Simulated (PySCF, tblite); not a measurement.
# C₈H₁₈GaNO, a cluster of ions as drawn: infrared bands, NMR shifts and interaction energy

What infrared bands, NMR shifts and interaction energy should one expect for `C#[C][GaH2-][CH2]C(C)=O` with `C[NH+](C)C`?

Programs: tblite 0.8.0 and PySCF 2.14.0. All values are calculated, for the isolated system unless a continuum is named. Atoms count from 0, parts from 1.

### Step 1. Starting point

29 atoms, charge 0, multiplicity 1; geometry: rigid parts in contact. Parts: 1 = atoms 0–14, `C#[C][GaH2-][CH2]C(C)=O`, charge -1; 2 = atoms 15–28, `C[NH+](C)C`, charge 1.

### Step 2. Docking the parts with GFN1-xTB

The job: settings as JSON, then the geometry in Å.

```
{"job": {"kind": "dock", "xc": "GFN1-xTB", "basis": "xTB"}, "charge": 0, "multiplicity": 1, "parts": [{"atoms": "0-14", "charge": -1, "multiplicity": 1}, {"atoms": "15-28", "charge": 1, "multiplicity": 1}]}
C     -0.581180    -1.558627     3.115929
C     -0.689326    -0.663409     2.305850
Ga    -0.940428     0.845682     1.011752
C      0.805969     0.982120    -0.207032
C      0.993537    -0.238499    -0.968148
C      0.171357    -0.372311    -2.252343
O      1.719341    -1.166204    -0.639564
H     -0.478830    -2.347966     3.823886
H     -1.038453     2.204423     1.804949
H     -2.194548     0.571813     0.103179
H      1.679007     1.156369     0.430763
H      0.663790     1.847111    -0.862922
H      0.001487     0.592660    -2.728694
H      0.681773    -1.041155    -2.944227
H     -0.793495    -0.812010    -1.993377
C      4.937658    -1.285314     3.343072
N      4.203047    -1.629812     2.099092
C      2.790087    -1.176153     2.157075
C      4.293500    -3.081607     1.799510
H      5.982193    -1.566288     3.219127
H      4.857745    -0.212430     3.509629
H      4.499463    -1.827848     4.178518
H      4.654406    -1.128867     1.327696
H      2.280882    -1.694496     2.967205
H      2.775213    -0.101729     2.331667
H      2.312402    -1.405160     1.205991
H      3.789659    -3.273809     0.853693
H      5.343852    -3.358113     1.725557
H      3.814885    -3.642232     2.600172
```

Level: GFN1-xTB search for minima from random contacts, gas phase.

Started as:

```
OMP_NUM_THREADS=1 python cluster_run.py task.json out
```

One launch serves the whole session: the jobs run in the order shown.

The log of the run:

```text
step      E/eV     max force
  0    -971.71879    1.289
  1    -971.72823    1.017
  2    -971.73875    0.199
  3    -971.74263    0.176
  4    -971.74637    0.276
  5    -971.74928    0.298
  6    -971.75142    0.488
  7    -971.75495    0.224
  8    -971.75937    0.243
  9    -971.76260    0.259
 10    -971.76742    0.216
 11    -971.77322    0.257
 12    -971.78006    0.238
 13    -971.78709    0.230
 14    -971.79449    0.223
 15    -971.80303    0.284
 16    -971.81401    0.294
 17    -971.82674    0.351
 18    -971.83970    0.324
 19    -971.85388    0.341
 20    -971.87133    0.457
 21    -971.89097    0.425
 22    -971.91250    0.335
 23    -971.93681    0.343
 24    -971.95964    0.397
 25    -971.97634    0.478
 26    -971.99104    0.410
 27    -972.00603    0.268
 28    -972.01788    0.255
 29    -972.02601    0.379
 30    -972.03604    0.401
 31    -972.04680    0.267
 32    -972.06828    0.320
 33    -972.08823    0.294
 34    -972.10787    0.317
 35    -972.12448    0.299
 36    -972.14427    0.293
 37    -972.16765    0.356
 38    -972.19676    0.399
 39    -972.22546    0.360
 40    -972.25040    0.345
 41    -972.27076    0.281
 42    -972.28510    0.243
 43    -972.29704    0.307
 44    -972.30766    0.245
 45    -972.32587    0.331
 46    -972.34095    0.347
 47    -972.35945    0.262
 48    -972.37129    0.200
 49    -972.38089    0.237
 50    -972.39049    0.269
 51    -972.40129    0.269
 52    -972.40973    0.236
 53    -972.41567    0.157
 54    -972.42128    0.207
 55    -972.42839    0.266
 56    -972.43756    0.239
 57    -972.44883    0.214
 58    -972.46193    0.228
 59    -972.47753    0.318
 60    -972.48546    0.497
 61    -972.50287    0.488
 62    -972.52451    0.334
 63    -972.54704    0.233
 64    -972.56809    0.336
 65    -972.58349    0.239
 66    -972.59270    0.213
 67    -972.59982    0.163
 68    -972.60600    0.219
 69    -972.61346    0.290
 70    -972.62080    0.432
 71    -972.62760    0.188
 72    -972.63342    0.203
 73    -972.63916    0.144
 74    -972.64406    0.134
 75    -972.65046    0.167
 76    -972.65501    0.164
 77    -972.65918    0.161
 78    -972.66370    0.177
 79    -972.66897    0.146
 80    -972.67418    0.144
 81    -972.67881    0.124
 82    -972.68398    0.153
 83    -972.69117    0.189
 84    -972.70215    0.235
 85    -972.71684    0.219
 86    -972.73121    0.202
 87    -972.74233    0.179
 88    -972.75217    0.228
 89    -972.76369    0.314
 90    -972.77632    0.237
 91    -972.79130    0.290
 92    -972.79831    0.244
 93    -972.81022    0.466
 94    -972.82896    0.281
 95    -972.86135    0.303
 96    -972.87617    0.208
 97    -972.88371    0.277
 98    -972.89116    0.378
 99    -972.90121    0.240
100    -972.91089    0.215
101    -972.92017    0.176
102    -972.92609    0.147
103    -972.93418    0.159
104    -972.94148    0.179
105    -972.94587    0.141
106    -972.94931    0.122
107    -972.95171    0.099
108    -972.95406    0.085
109    -972.95656    0.111
110    -972.95962    0.157
111    -972.96317    0.140
112    -972.96657    0.122
113    -972.96952    0.119
114    -972.97203    0.109
115    -972.97458    0.118
116    -972.97695    0.094
117    -972.97908    0.121
118    -972.98057    0.091
119    -972.98176    0.106
120    -972.98330    0.094
121    -972.98543    0.119
122    -972.98779    0.114
123    -972.98986    0.104
124    -972.99179    0.102
125    -972.99390    0.092
126    -972.99660    0.116
127    -972.99890    0.096
128    -973.00044    0.078
129    -973.00161    0.069
130    -973.00286    0.074
131    -973.00395    0.068
132    -973.00487    0.056
133    -973.00567    0.137
134    -973.00644    0.167
135    -973.00745    0.079
136    -973.00873    0.098
137    -973.00977    0.072
138    -973.01064    0.071
139    -973.01151    0.074
140    -973.01229    0.061
141    -973.01306    0.059
142    -973.01374    0.056
143    -973.01425    0.052
144    -973.01461    0.036
145    -973.01493    0.036
146    -973.01529    0.037
147    -973.01568    0.044
148    -973.01605    0.039
149    -973.01646    0.042
150    -973.01693    0.049
151    -973.01743    0.044
152    -973.01788    0.041
153    -973.01825    0.038
154    -973.01862    0.044
155    -973.01902    0.043
156    -973.01938    0.043
157    -973.01963    0.027
158    -973.01978    0.026
159    -973.01994    0.027
160    -973.02013    0.034
161    -973.02034    0.030
162    -973.02051    0.026
163    -973.02066    0.023
164    -973.02082    0.034
165    -973.02102    0.041
166    -973.02124    0.032
167    -973.02143    0.026
168    -973.02160    0.024
169    -973.02176    0.027
170    -973.02190    0.025
171    -973.02202    0.022
172    -973.02214    0.024
173    -973.02227    0.025
174    -973.02240    0.025
175    -973.02252    0.023
176    -973.02261    0.020
177    -973.02271    0.027
178    -973.02287    0.036
179    -973.02311    0.036
180    -973.02340    0.039
181    -973.02364    0.037
182    -973.02383    0.027
183    -973.02401    0.032
184    -973.02419    0.033
185    -973.02435    0.029
186    -973.02448    0.029
187    -973.02459    0.031
188    -973.02473    0.031
189    -973.02488    0.041
190    -973.02504    0.035
191    -973.02519    0.024
192    -973.02535    0.026
193    -973.02553    0.033
194    -973.02571    0.034
195    -973.02587    0.028
196    -973.02600    0.022
197    -973.02612    0.045
198    -973.02622    0.080
199    -973.02637    0.041
200    -973.02650    0.046
201    -973.02650    0.046
202    -973.02985    0.070
203    -973.03175    0.201
204    -973.03365    0.136
205    -973.03576    0.222
206    -973.03749    0.201
207    -973.03921    0.061
208    -973.03957    0.319
209    -973.03999    0.247
210    -973.03658    0.677
211    -973.03987    0.097
212    -973.03993    0.405
213    -973.04100    0.044
214    -973.04066    0.123
215    -973.04165    0.068
216    -973.04188    0.035
217    -973.04246    0.085
218    -973.04324    0.077
219    -973.04206    0.149
220    -973.04301    0.298
221    -973.03832    0.288
222    -973.04307    0.202
223    -973.04174    0.487
224    -973.04402    0.044
225    -973.04414    0.029
226    -973.04429    0.026
227    -973.04438    0.040
228    -973.04449    0.100
229    -973.04457    0.030
230    -973.04465    0.026
231    -973.04467    0.038
232    -973.04470    0.055
233    -973.04473    0.027
234    -973.04476    0.011

distinct minima (kcal/mol above the one taken): 0.00 1.47 2.19 15.00
by PBE0-D3(BJ)/def2-SVP single points: 0.00 3.04 4.43 21.35
binding energy -107.025 kcal/mol
```

It took 8.9 min on 1 thread of Intel Xeon at 2.50GHz, shared host.

The steps of the relaxation:

```csv
step,energy from step 0 (eV),largest force (eV/Å)
0,0.0000,1.2889
9,-0.0438,0.2592
18,-0.1209,0.3241
27,-0.2872,0.2680
36,-0.4255,0.2925
45,-0.6071,0.3306
54,-0.7025,0.2077
63,-0.8283,0.2326
72,-0.9146,0.2026
81,-0.9600,0.1242
90,-1.0575,0.2372
99,-1.1824,0.2397
108,-1.2353,0.0847
117,-1.2603,0.1211
126,-1.2778,0.1166
135,-1.2887,0.0792
144,-1.2958,0.0363
153,-1.2995,0.0381
162,-1.3017,0.0259
171,-1.3032,0.0219
180,-1.3046,0.0385
189,-1.3061,0.0400
198,-1.3074,0.0795
207,-1.3204,0.0609
216,-1.3231,0.0351
225,-1.3253,0.0287
234,-1.3260,0.0104
```

Distances of close pairs at the start and the end, largest changes first:

```csv
bond,before (Å),after (Å),change (Å)
O6–H22,3.534,1.086,-2.448
N16–H22,1.025,1.444,+0.420
Ga2–C3,2.134,2.357,+0.223
C4–O6,1.223,1.308,+0.085
C3–C4,1.451,1.368,-0.082
C4–C5,1.531,1.500,-0.031
Ga2–H8,1.576,1.552,-0.024
Ga2–H9,1.573,1.548,-0.024
```

Bonds of the start that broke: N16–H22.

Bonds that formed: O6–H22.

Contacts between the parts in the structure taken on (a selection, picked against the atoms' radii; other short pairs can be missing):

```csv
atoms,distance (Å),kind (by distance and angle),angle (°)
O6···H22,1.09,bonding distance,–
```

Minima and a leading contact of each: 0.00 kcal/mol, O6···H22 1.09 Å (bond); 1.47 kcal/mol, O6···H22 1.07 Å (bond); 2.19 kcal/mol, O6···H22 1.05 Å (bond); 15.00 kcal/mol, C1···H21 2.39 Å (inside the van der Waals sum).

### Step 3. Infrared spectrum: GFN1-xTB

The job: settings as JSON, then the geometry in Å.

```
{"job": {"kind": "ir", "xc": "GFN1-xTB", "basis": "xTB"}, "charge": 0, "multiplicity": 1, "parts": [{"atoms": "0-14", "charge": -1, "multiplicity": 1}, {"atoms": "15-28", "charge": 1, "multiplicity": 1}]}
C     -0.382233    -2.727079     2.051114
C     -0.450457    -1.571033     1.694198
Ga    -0.690457     0.314034     1.124703
C      1.357937     0.900790     0.118211
C      1.549465    -0.233847    -0.622093
C      0.946913    -0.401816    -1.985610
O      2.226668    -1.277391    -0.219255
H     -0.330402    -3.743862     2.361790
H     -0.624049     1.347424     2.280656
H     -1.680371     0.505957    -0.050234
H      2.004911     1.078678     0.969642
H      1.032496     1.796823    -0.398540
H      0.432480     0.500786    -2.310111
H      1.736110    -0.647754    -2.695547
H      0.242648    -1.235955    -1.967643
C      4.688414    -0.839703     1.882028
N      3.314593    -1.337851     2.051001
C      2.666262    -0.677018     3.193848
C      3.320428    -2.796467     2.254589
H      5.136096    -1.330368     1.018226
H      4.653123     0.235223     1.705868
H      5.290155    -1.044662     2.773054
H      2.644471    -1.196647     0.779588
H      3.185751    -0.919562     4.125927
H      2.685175     0.401292     3.039944
H      1.632093    -1.015703     3.251467
H      2.288459    -3.136984     2.334564
H      3.789413    -3.270203     1.392825
H      3.868026    -3.061830     3.164144
```

With the program's defaults for keys left out, this is: GFN1-xTB harmonic vibrations, gas phase.

The log of the run:

```text
mode    cm-1     km/mol
  1      22.8      0.96
  2      26.4      0.16
  3      60.1      0.49
  4      64.6      1.26
  5      82.4      1.05
  6      92.4      3.08
  7     105.2      2.92
  8     112.4      8.25
  9     118.0    106.45
 10     130.3     10.57
 11     157.6     30.36
 12     190.5      0.25
 13     191.9      2.84
 14     219.8     85.82
 15     226.8      0.22
 16     238.1      5.15
 17     244.3     22.82
 18     391.3      1.19
 19     401.4      0.40
 20     402.9      1.09
 21     439.9    115.58
 22     449.3     46.02
 23     462.4    160.28
 24     505.6    103.66
 25     519.5     39.87
 26     532.8     82.67
 27     610.8    438.46
 28     686.4     35.98
 29     697.1     54.79
 30     726.5     22.57
 31     748.0    430.61
 32     773.1    247.39
 33     855.1    132.80
 34     893.7     28.73
 35     986.2     21.86
 36    1004.3     27.87
 37    1015.3      4.83
 38    1018.1     10.23
 39    1030.8     13.64
 40    1038.8      0.07
 41    1067.3     22.76
 42    1077.5      9.14
 43    1139.8    148.12
 44    1227.6     11.91
 45    1238.0    144.23
 46    1259.6     14.32
 47    1306.3    253.64
 48    1352.9    370.47
 49    1365.9    280.74
 50    1379.5     19.07
 51    1383.8     13.26
 52    1396.2     37.02
 53    1410.4     12.20
 54    1432.6     18.42
 55    1444.2     37.31
 56    1447.3      9.33
 57    1455.1      2.49
 58    1456.7      0.75
 59    1462.7     16.31
 60    1464.1     14.68
 61    1466.6     22.65
 62    1540.0    849.80
 63    1789.9   2303.45
 64    1909.6    766.04
 65    1946.1    272.95
 66    2154.8      8.45
 67    2994.9      9.09
 68    2996.0     14.90
 69    2998.5     36.67
 70    3017.9      4.22
 71    3055.3      6.67
 72    3060.8     11.49
 73    3062.2      3.65
 74    3063.7      8.74
 75    3064.2      7.07
 76    3083.1      6.46
 77    3087.5     13.11
 78    3089.6     12.25
 79    3090.9      8.23
 80    3109.2     21.02
 81    3284.7      6.35
```

It took 15 s on 1 thread of Intel Xeon at 2.50GHz, shared host; peak memory 0.28 GiB.

The strongest bands and the atoms that carry them:

```csv
cm⁻¹,km/mol,atoms
611,438.5,"H9 44 %, H8 41 %"
748,430.6,"H9 49 %, H8 48 %"
1353,370.5,"H14 21 %, H13 20 %, H22 18 %, H12 14 %"
1540,849.8,"C4 38 %, C3 26 %, H22 12 %"
1790,2303.4,"H22 71 %, C4 15 %"
1910,766.0,"H8 78 %, H9 20 %"
```

Strongest bands of the parts alone (cm⁻¹, km/mol): part 1: 785 (449), 1699 (670), 1792 (726); part 2: 1430 (55), 1431 (55), 1434 (63). Tight-binding stretches of bonds to Ge, As and heavier atoms can be hundreds of cm⁻¹ off.

On forming the cluster at 298.15 K and 1 atm (harmonic, kcal/mol): zero-point energy -1.09, all enthalpy terms beyond the electronic energy -0.07, −TΔS +10.70.

(Part 1 of 4 ends here.)
